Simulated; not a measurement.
# SrMgCl4: a closer look at a trial structure

Program: an electronic-structure code. Level of theory: DFT PBE, scalar-relativistic, plane waves, PAW. These are calculated values, not measurements.

### 1 The structure to begin with

It takes space group P2 (No. 3, monoclinic). The conventional cell has a = 5.084 Å, b = 5.063 Å, c = 6.848 Å, α = 90.00°, β = 106.05°, γ = 90.00°. Sr (site symmetry 2) is surrounded by 8 Cl at 3.04 to 3.10 Å. Mg (site symmetry 2) has 4 Cl at 2.36 to 2.40 Å as nearest neighbours. Around Cl (site symmetry 1) lie 1 Mg at 2.36 Å and 2 Sr at 3.04 to 3.10 Å. Around Cl (site symmetry 1) lie 1 Mg at 2.40 Å and 2 Sr at 3.07 to 3.09 Å.

As a file:

```xyz
6
Lattice="5.0838 0.0000 -0.0201 0.0000 5.0634 0.0000 -1.8669 0.0000 6.5882" Properties=species:S:1:pos:R:3 pbc="T T T"
Sr    1.6084    2.6922    3.2841
Mg    0.0000    4.2740    0.0000
Cl    1.5257    0.1271    1.5469
Cl   -0.9174    2.7172    5.0345
Cl    1.6912    0.1271    5.0213
Cl    4.1342    2.7172    1.5336
```

It is the end of an earlier relaxation with the same method, from an invented guess; it needn't be the stable form of this composition. At a tolerance of 0.02 Å it has space group P2 (No. 3); it has 28.23 Å³/atom, an uncorrected energy of -2.14 eV/atom over the elements.

### 2 Static run: bands, density of states and charges

Input file input.yaml:

```yaml
crystal:
  lattice:
    - [5.0837575467, 0.0, -0.020053312]
    - [0.0, 5.0634461059, 0.0]
    - [-1.8669182733, 0.0, 6.5881676756]
  atoms:
    - { symbol: Sr, position: [0.5, 0.5317013388, 0.5] }
    - { symbol: Mg, position: [0.0, 0.8440805307, 0.0] }
    - { symbol: Cl, position: [0.3867609113, 0.025099376, 0.2359705109] }
    - { symbol: Cl, position: [0.1002923192, 0.5366341592, 0.7644849175] }
    - { symbol: Cl, position: [0.6132390887, 0.025099376, 0.7640294891] }
    - { symbol: Cl, position: [0.8997076808, 0.5366341592, 0.2355150825] }
basis:
  ecutwfc: 420
kpoints:
  mp_grid: { grid: [6, 6, 4] }
  band_path:
    path:
      - [0.0, 0.0, 0.0]
      - [0.0, 0.5, 0.0]
      - [0.0, 0.5, 0.5]
      - [0.0, 0.0, 0.5]
      - [0.0, 0.0, 0.0]
      - [-0.5, 0.0, 0.5]
      - [-0.5, 0.5, 0.5]
      - [0.0, 0.5, 0.0]
      - [-0.5, 0.5, 0.0]
      - [-0.5, 0.0, 0.0]
      - [0.0, 0.0, 0.0]
    npoints: 14
hamiltonian:
  xc: pbe
scf:
  occupations: { method: gaussian, width: 0.02 }
  n_extra_bands: 15
output:
  forces: true
  stress: true
  eigenvalues: true
  populations: true
  dos: { projected: true, de: 0.02, nscf_kmesh: { grid: [9, 9, 6] } }
  bader: true
  write_density: true
  write_potential: true
  elf: true
  volumetric_format: npy
```

Run with:

```
$ dft run input.yaml --threads 1 --pin off --max-ram 2048MiB --backend cpu --events-out ev --progress --plain --runs-dir out
```

**Question.** How long does this run take on 1 thread of Arm Neoverse V2, shared host, and how much memory does it need?

About 2.9 min, with a peak of 0.76 GiB.
